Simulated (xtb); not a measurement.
**C2H6BN (SMILES BN1CC1) at GFN1-xTB**

What is the vertical ionisation energy of C2H6BN at GFN1-xTB? 

Program for the calculation: xtb 6.7.1.

4 further runs of the same task are left out: 4 set aside as unsound or not needed.

## 1. The structure to begin with

C2H6BN: 10 atoms, total charge 0, spin state singlet. As SMILES, `BN1CC1`. The coordinates come from a GFN2-xTB relaxation.

Bond lengths: B1–N2 1.362 Å, N2–C3 1.419 Å, N2–C4 1.419 Å, C3–C4 1.487 Å, B1–H5 1.172 Å, B1–H6 1.172 Å, C3–H7 1.084 Å, C3–H8 1.084 Å, C4–H9 1.084 Å, C4–H10 1.084 Å. Some angles: B1–N2–C3 148.4°, B1–N2–C4 148.4°, C3–N2–C4 63.2°, N2–C3–C4 58.4°, N2–C4–C3 58.4°, N2–B1–H5 118.6°, N2–B1–H6 118.6°, N2–C3–H7 117.5°, N2–C3–H8 117.6°, C4–C3–H7 119.1°.

## 2. Energy and forces at GFN1-xTB

mol.coord reads:

```
$coord
     -2.297812481239      1.387682585096     -1.665472325416  b
     -0.427550535697      0.257002752949     -0.307439543215  n
      1.157306073243     -1.874589418368      0.061416099050  c
      1.311318752400      0.381989238832      1.730082061617  c
     -3.170960437122      0.293512261677     -3.382023947981  h
     -2.960955172892      3.414772901721     -1.070888897564  h
      0.289468247770     -3.586189958486      0.778208115382  h
      2.642026094839     -2.201757702324     -1.312584868904  h
      2.904187800109      1.656760687982      1.538085887355  h
      0.552971658588      0.270816650920      3.630636316937  h
$end
```

Run with:

```
$ xtb --grad -c 0 --gfn 1 -- mol.coord > out.txt
```

What it wrote:

```text
* xtb version 6.7.1
[...]
          :  # basis functions                  28          :
[...]
          :  # electrons                        22          :
[...]
          :  Hamiltonian                  GFN1-xTB          :
[...]
          :  net charge                          0          :
          :  unpaired electrons                  0          :
[...]
   *** convergence criteria satisfied after 9 iterations ***
[...]
         ::                     SUMMARY                     ::
         :::::::::::::::::::::::::::::::::::::::::::::::::::::
         :: total energy             -12.011227799795 Eh    ::
         :: gradient norm              0.015163235613 Eh/a0 ::
         :: HOMO-LUMO gap              6.018684503175 eV    ::
         ::.................................................::
         :: SCC energy               -12.180532070477 Eh    ::
         :: -> electrostatic           0.012309993135 Eh    ::
         :: repulsion energy           0.171773984281 Eh    ::
         :: dispersion energy         -0.002469713599 Eh    ::
         :: halogen bond corr.         0.000000000000 Eh    ::
         :: add. restraining           0.000000000000 Eh    ::
         :: total charge               0.000000000000 e     ::
         :::::::::::::::::::::::::::::::::::::::::::::::::::::
[...]
        11        2.0000           -0.4202223             -11.4348 (HOMO)
        12                         -0.1990397              -5.4161 (LUMO)
[...]
     #   Z sym  total        # sym  WBO       # sym  WBO       # sym  WBO
 ---------------------------------------------------------------------------
     1   5 b    3.428 --     2 n    1.422     6 h    0.962     5 h    0.962
     2   7 n    3.358 --     1 b    1.422     3 c    0.957     4 c    0.957
     3   6 c    3.925 --     7 h    0.978     8 h    0.978     4 c    0.965
                             2 n    0.957
     4   6 c    3.925 --     9 h    0.978    10 h    0.978     3 c    0.965
                             2 n    0.957
     5   1 h    0.996 --     1 b    0.962
     6   1 h    0.996 --     1 b    0.962
     7   1 h    1.007 --     3 c    0.978
     8   1 h    1.007 --     3 c    0.978
     9   1 h    1.007 --     4 c    0.978
    10   1 h    1.007 --     4 c    0.978
 ---------------------------------------------------------------------------
[...]
          | TOTAL ENERGY              -12.011227799795 Eh   |
          | GRADIENT NORM               0.015163235613 Eh/α |
          | HOMO-LUMO GAP               6.018684503175 eV   |
           -------------------------------------------------
[...]
```

Standard error:

```text
normal termination of xtb
```

Wall time 0.043 s (1 thread of Intel Xeon Platinum 8488C (Sapphire Rapids), shared host).

## 3. The doublet cation, same level

in.coord reads:

```
$coord angs
    -1.2159500     0.7343300    -0.8813300  B
    -0.2262500     0.1360000    -0.1626900  N
     0.6124200    -0.9919900     0.0325000  C
     0.6939200     0.2021400     0.9155200  C
    -1.6780000     0.1553200    -1.7896900  H
    -1.5668700     1.8070200    -0.5666900  H
     0.1531800    -1.8977300     0.4118100  H
     1.3981000    -1.1651200    -0.6945900  H
     1.5368300     0.8767200     0.8139200  H
     0.2926200     0.1433100     1.9212500  H
$end
```

Run with:

```
$ xtb --gfn 1 -c 1 --uhf 1 --grad -- in.coord > in.out 2> xtb.err
```

What it wrote:

```text
* xtb version 6.7.1
[...]
          :  # basis functions                  28          :
[...]
          :  # electrons                        21          :
[...]
          :  Hamiltonian                  GFN1-xTB          :
[...]
          :  net charge                          1          :
          :  unpaired electrons                  1          :
[...]
   *** convergence criteria satisfied after 15 iterations ***
[...]
         ::                     SUMMARY                     ::
         :::::::::::::::::::::::::::::::::::::::::::::::::::::
         :: total energy             -11.462854229081 Eh    ::
         :: gradient norm              0.030379075486 Eh/a0 ::
         :: HOMO-LUMO gap              5.828505926748 eV    ::
         ::.................................................::
         :: SCC energy               -11.632158499768 Eh    ::
         :: -> electrostatic           0.117892508717 Eh    ::
         :: repulsion energy           0.171773984285 Eh    ::
         :: dispersion energy         -0.002469713599 Eh    ::
         :: halogen bond corr.         0.000000000000 Eh    ::
         :: add. restraining           0.000000000000 Eh    ::
         :: total charge               1.000000000002 e     ::
         :::::::::::::::::::::::::::::::::::::::::::::::::::::
[...]
        11        1.4729           -0.6746484             -18.3581 (HOMO)
        12                         -0.4604547             -12.5296 (LUMO)
[...]
     #   Z sym  total        # sym  WBO       # sym  WBO       # sym  WBO
 ---------------------------------------------------------------------------
     1   5 B    2.987 --     2 N    1.280     6 H    0.812     5 H    0.811
     2   7 N    3.149 --     1 B    1.280     4 C    0.916     3 C    0.916
     3   6 C    3.826 --     4 C    0.981     7 H    0.940     8 H    0.940
                             2 N    0.916
     4   6 C    3.826 --     3 C    0.981     9 H    0.940    10 H    0.940
                             2 N    0.916
     5   1 H    0.859 --     1 B    0.811
     6   1 H    0.859 --     1 B    0.812
     7   1 H    0.969 --     3 C    0.940
     8   1 H    0.969 --     3 C    0.940
     9   1 H    0.969 --     4 C    0.940
    10   1 H    0.969 --     4 C    0.940
 ---------------------------------------------------------------------------
[...]
          | TOTAL ENERGY              -11.462854229081 Eh   |
          | GRADIENT NORM               0.030379075486 Eh/α |
          | HOMO-LUMO GAP               5.828505926748 eV   |
           -------------------------------------------------
[...]
```

Standard error:

```text
normal termination of xtb
```

Wall time 0.043 s (1 thread of Intel Xeon Platinum 8488C (Sapphire Rapids), shared host).

## 4. Outcome

Level: GFN1-xTB.

| quantity | value |
| --- | --- |
| singlet C2H6BN: total energy | -12.01123 Eh |
| singlet C2H6BN: dipole moment | 2.43 D |
| singlet C2H6BN: HOMO energy | -11.43 eV |
| singlet C2H6BN: LUMO energy | -5.42 eV |
| singlet C2H6BN: HOMO–LUMO gap | 6.02 eV |
| singlet C2H6BN: dispersion energy | -6.48 kJ/mol |
| singlet C2H6BN: largest force on an atom | 0.460 eV/Å |
| doublet cation: total energy | -11.46285 Eh |
| doublet cation: HOMO energy (partly filled) | -18.36 eV |
| doublet cation: LUMO energy | -12.53 eV |
| doublet cation: dispersion energy | -6.48 kJ/mol |
| doublet cation: largest force on an atom | 0.854 eV/Å |
| vertical ionisation energy (to the doublet cation) | 14.922 eV |

Removing an electron at fixed nuclei costs 14.92 eV (1440 kJ/mol). The largest force (singlet C2H6BN) is 0.46 eV/Å: the shape isn't a stationary point for this species at this level. No empirical shift is applied, and without it xTB methods put this difference several eV too high. Mulliken charges (singlet C2H6BN) run from -0.28 on N2 to +0.22 on B1. Mulliken charges (doublet cation) run from -0.15 on N2 to +0.37 on B1.
